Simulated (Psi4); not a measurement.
# Cl2I− (SMILES Cl[I-]Cl) at SCS(N)-MP2/def2-SVP (density fitting, core potential)

What is the energy change on altering one bond length of Cl2I− at SCS(N)-MP2/def2-SVP (density fitting, core potential)? 

The results are computed with Psi4 1.11.

**1. The structure to begin with**

Cl2I− has 3 atoms, charge -1, and is taken as a singlet. As SMILES, `Cl[I-]Cl`. Geometry: relaxed at GFN2-xTB.

Bond lengths: I1–Cl2 2.602 Å, I1–Cl3 2.601 Å. Angles: Cl2–I1–Cl3 180.0°.

**2. The energy at SCS(N)-MP2/def2-SVP (density fitting, core potential)**

Input file cl2i.in:

```
memory 1.6 GB

molecule molecule1 {
  -1 1
  I     -0.000180    -0.000100    -0.000310
  Cl    -0.018750    -0.023810     2.601290
  Cl     0.018930     0.023910    -2.600980
}

set globals {
  basis def2-SVP
  scf_type df
  num_frozen_docc 14
}

energy('scs(n)-mp2')
```

Launch:

```
$ psi4 -n 1 cl2i.in cl2i.out
```

cl2i.out:

```text
Psi4 1.11 release

   => Loading Basis Set <=

    Name: DEF2-SVP
    Role: ORBITAL
    Keyword: BASIS

    !!!  WARNING: ECP capability is in beta. Please check occupations closely.  !!!

         ---------------------------------------------------------
                                   SCF
                              RHF Reference
                        1 Threads,   1525 MiB Core
         ---------------------------------------------------------

  ==> Geometry <==

    Molecular point group: cs
    Full point group: C1

    Geometry (in Angstrom), charge = -1, multiplicity = 1:

       Center              X                  Y                   Z               Mass
    ------------   -----------------  -----------------  -----------------  -----------------
         I            0.000109738180    -0.000165215364     0.000000000000   126.904471900000
         CL           0.027934882760     2.601460301564     0.000000000000    34.968852682000
         CL          -0.028333130476    -2.600860723170     0.000000000000    34.968852682000

  Running in cs symmetry.

  Rotational constants: A = 3795054.77632  B =      0.03562  C =      0.03562 [cm^-1]
  Rotational constants: A = 113772879963.75058  B =   1067.87570  C =   1067.87569 [MHz]
  Nuclear repulsion =  202.308148434804252

[... 88 lines left out ...]
   @DF-RHF iter   1: -1215.37071121268787   -3.88597e+00   7.09352e-03 ADIIS/DIIS
[... 2 lines left out ...]
   @DF-RHF iter   4: -1215.44046179878342   -3.62386e-04   1.01980e-04 ADIIS/DIIS
[... 2 lines left out ...]
   @DF-RHF iter   7: -1215.44050262374117   -4.40704e-07   2.50574e-06 DIIS
[... 2 lines left out ...]
   @DF-RHF iter  10: -1215.44050268862316   -8.85848e-10   2.51965e-08 DIIS
[... 24 lines left out ...]
    Final Occupation by Irrep:
[... 10 lines left out ...]
    One-Electron Energy =               -2204.3313522923513119
[... 16 lines left out ...]
 Dipole X            :          0.0079770           -0.0076095            0.0003676
[... 22 lines left out ...]
 OEINTS: Overlap, kinetic, potential, dipole, and quadrupole integrals
[... 51 lines left out ...]
  E_CONVERGENCE                 => 1e-06           !
[... 18 lines left out ...]
  MBIS_D_CONVERGENCE            => (empty)
[... 50 lines left out ...]
  R_CONVERGENCE                 => (empty)
[... 22 lines left out ...]
                             MP2

 ==============================================================================
 ==============================================================================
 ==============================================================================

	MO spaces per irreps...

	IRREP   FC    OCC   VIR  FV
	==============================
	  A'    11    11    22    0
	  A"     3     5    10    0
	==============================

	Memory is   1600 MB
	Cost of iabc is      0 MB
	Cost of abcd is      0 MB
	Switching to the incore algorithm for iabc..
	Switching to the incore algorithm for abcd..

	Computing MP2 energy using SCF MOs (Canonical MP2)...
	==============================================================================
	Nuclear Repulsion Energy (a.u.)    :   202.30814843480425
	SCF Energy (a.u.)                  : -1215.44050268862497
	REF Energy (a.u.)                  : -1215.44050268862497
	Alpha-Alpha Contribution (a.u.)    :    -0.05398741801119
	Alpha-Beta Contribution (a.u.)     :    -0.28087461587032
	Beta-Beta Contribution (a.u.)      :    -0.05398741801119
	Scaled_SS Correlation Energy (a.u.):    -0.03599161200746
	Scaled_OS Correlation Energy (a.u.):    -0.33704953904439
	SCS-MP2 Total Energy (a.u.)        : -1215.81354383967664
	SOS-MP2 Total Energy (a.u.)        : -1215.77755222766928
	SCSN-MP2 Total Energy (a.u.)       : -1215.63053840002453
	SCS-MP2-VDW Total Energy (a.u.)    : -1215.85400961495020
	SOS-PI-MP2 Total Energy (a.u.)     : -1215.83372715084352
	MP2 Correlation Energy (a.u.)      :    -0.38884945189270
	MP2 Total Energy (a.u.)            : -1215.82935214051759
	==============================================================================

	total time  =          0 seconds =       0.00 minutes

    Psi4 run time: 0:00:00.96
```

Wall time 1.6 s (1 thread of Intel Xeon 6975P-C (Granite Rapids), shared host); peak memory 0.22 GiB.

**3. The distorted shape at the same level**

Input file job.dat:

```
memory 1.6 GB

molecule molecule1 {
  -1 1
  I      0.001677     0.002271    -0.260518
  Cl    -0.018750    -0.023810     2.601290
  Cl     0.020787     0.026281    -2.861188
  units angstrom
}

set scf_type df
set num_frozen_docc 14

e = energy("scs(n)-mp2/def2-SVP")
```

Launch:

```
$ psi4 -i job.dat -o job.out -n 1
```

job.out:

```text
Psi4 1.11 release

   => Loading Basis Set <=

    Name: DEF2-SVP
    Role: ORBITAL
    Keyword: BASIS

    !!!  WARNING: ECP capability is in beta. Please check occupations closely.  !!!

         ---------------------------------------------------------
                                   SCF
                              RHF Reference
                        1 Threads,   1525 MiB Core
         ---------------------------------------------------------

  ==> Geometry <==

    Molecular point group: cs
    Full point group: C1

    Geometry (in Angstrom), charge = -1, multiplicity = 1:

       Center              X                  Y                   Z               Mass
    ------------   -----------------  -----------------  -----------------  -----------------
         I           -0.000384636416    -0.046391407613     0.000000000000   126.904471900000
         CL           0.030226919558     2.815444618856     0.000000000000    34.968852682000
         CL          -0.028831046445    -2.647086876686     0.000000000000    34.968852682000

  Running in cs symmetry.

  Rotational constants: A = 3457846.11378  B =      0.03226  C =      0.03226 [cm^-1]
  Rotational constants: A = 103663618583.50380  B =    967.13647  C =    967.13646 [MHz]
  Nuclear repulsion =  193.048291927014702

[... 85 lines left out ...]
                           Total Energy        Delta E     RMS |[F,P]|
[... 3 lines left out ...]
   @DF-RHF iter   2: -1215.42979589769402   -6.12227e-02   2.10798e-03 DIIS/ADIIS
[... 2 lines left out ...]
   @DF-RHF iter   5: -1215.43382523643459   -4.05264e-05   4.14010e-05 DIIS
[... 2 lines left out ...]
   @DF-RHF iter   8: -1215.43382984414188   -5.03701e-09   3.50410e-07 DIIS
[... 2 lines left out ...]
   @DF-RHF iter  11: -1215.43382984522805   -6.43468e-11   1.60579e-08 DIIS
[... 24 lines left out ...]
    Final Occupation by Irrep:
[... 10 lines left out ...]
    One-Electron Energy =               -2185.5059151218911211
[... 16 lines left out ...]
 Dipole X            :         -0.0362054            0.0266715           -0.0095339
[... 22 lines left out ...]
 OEINTS: Overlap, kinetic, potential, dipole, and quadrupole integrals
[... 51 lines left out ...]
  E_CONVERGENCE                 => 1e-06           !
[... 18 lines left out ...]
  MBIS_D_CONVERGENCE            => (empty)
[... 50 lines left out ...]
  R_CONVERGENCE                 => (empty)
[... 22 lines left out ...]
                             MP2

 ==============================================================================
 ==============================================================================
 ==============================================================================

	MO spaces per irreps...

	IRREP   FC    OCC   VIR  FV
	==============================
	  A'    11    11    22    0
	  A"     3     5    10    0
	==============================

	Memory is   1600 MB
	Cost of iabc is      0 MB
	Cost of abcd is      0 MB
	Switching to the incore algorithm for iabc..
	Switching to the incore algorithm for abcd..

	Computing MP2 energy using SCF MOs (Canonical MP2)...
	==============================================================================
	Nuclear Repulsion Energy (a.u.)    :   193.04829192701473
	SCF Energy (a.u.)                  : -1215.43382984523055
	REF Energy (a.u.)                  : -1215.43382984523055
	Alpha-Alpha Contribution (a.u.)    :    -0.05345636735405
	Alpha-Beta Contribution (a.u.)     :    -0.28146883774583
	Beta-Beta Contribution (a.u.)      :    -0.05345636735405
	Scaled_SS Correlation Energy (a.u.):    -0.03563757823603
	Scaled_OS Correlation Energy (a.u.):    -0.33776260529500
	SCS-MP2 Total Energy (a.u.)        : -1215.80723002876175
	SOS-MP2 Total Energy (a.u.)        : -1215.77159245052553
	SCSN-MP2 Total Energy (a.u.)       : -1215.62199625831659
	SCS-MP2-VDW Total Energy (a.u.)    : -1215.84756632489939
	SOS-PI-MP2 Total Energy (a.u.)     : -1215.82788621807481
	MP2 Correlation Energy (a.u.)      :    -0.38838157245392
	MP2 Total Energy (a.u.)            : -1215.82221141768446
	==============================================================================

	total time  =          0 seconds =       0.00 minutes

    Psi4 run time: 0:00:00.95
```

It took 1.6 s on 1 thread of Intel Xeon 6975P-C (Granite Rapids), shared host; peak memory 0.22 GiB.

**4. Summary of results**

Level: SCS(N)-MP2/def2-SVP (density fitting, core potential), 14 core orbitals frozen.

```
                                                          quantity           value
                                         first shape: total energy  -1215.63054 Eh
                  first shape: HOMO energy (Hartree–Fock orbitals)        -5.26 eV
                  first shape: LUMO energy (Hartree–Fock orbitals)         5.86 eV
                first shape: HOMO–LUMO gap (Hartree–Fock orbitals)        11.12 eV
         first shape: correlation energy (14 core orbitals frozen)      -190.0 mEh
                                     distorted shape: total energy  -1215.62200 Eh
              distorted shape: HOMO energy (Hartree–Fock orbitals)        -5.46 eV
              distorted shape: LUMO energy (Hartree–Fock orbitals)         4.80 eV
            distorted shape: HOMO–LUMO gap (Hartree–Fock orbitals)        10.26 eV
     distorted shape: correlation energy (14 core orbitals frozen)      -188.2 mEh
energy change with the I1–Cl2 bond stretched from 2.602 to 2.862 Å        0.232 eV
```

**Reading.** With the I1–Cl2 bond stretched from 2.602 to 2.862 Å the energy rises by 0.23 eV (5.4 kcal/mol). The first shape isn't relaxed at this level, so the change isn't measured from a minimum.
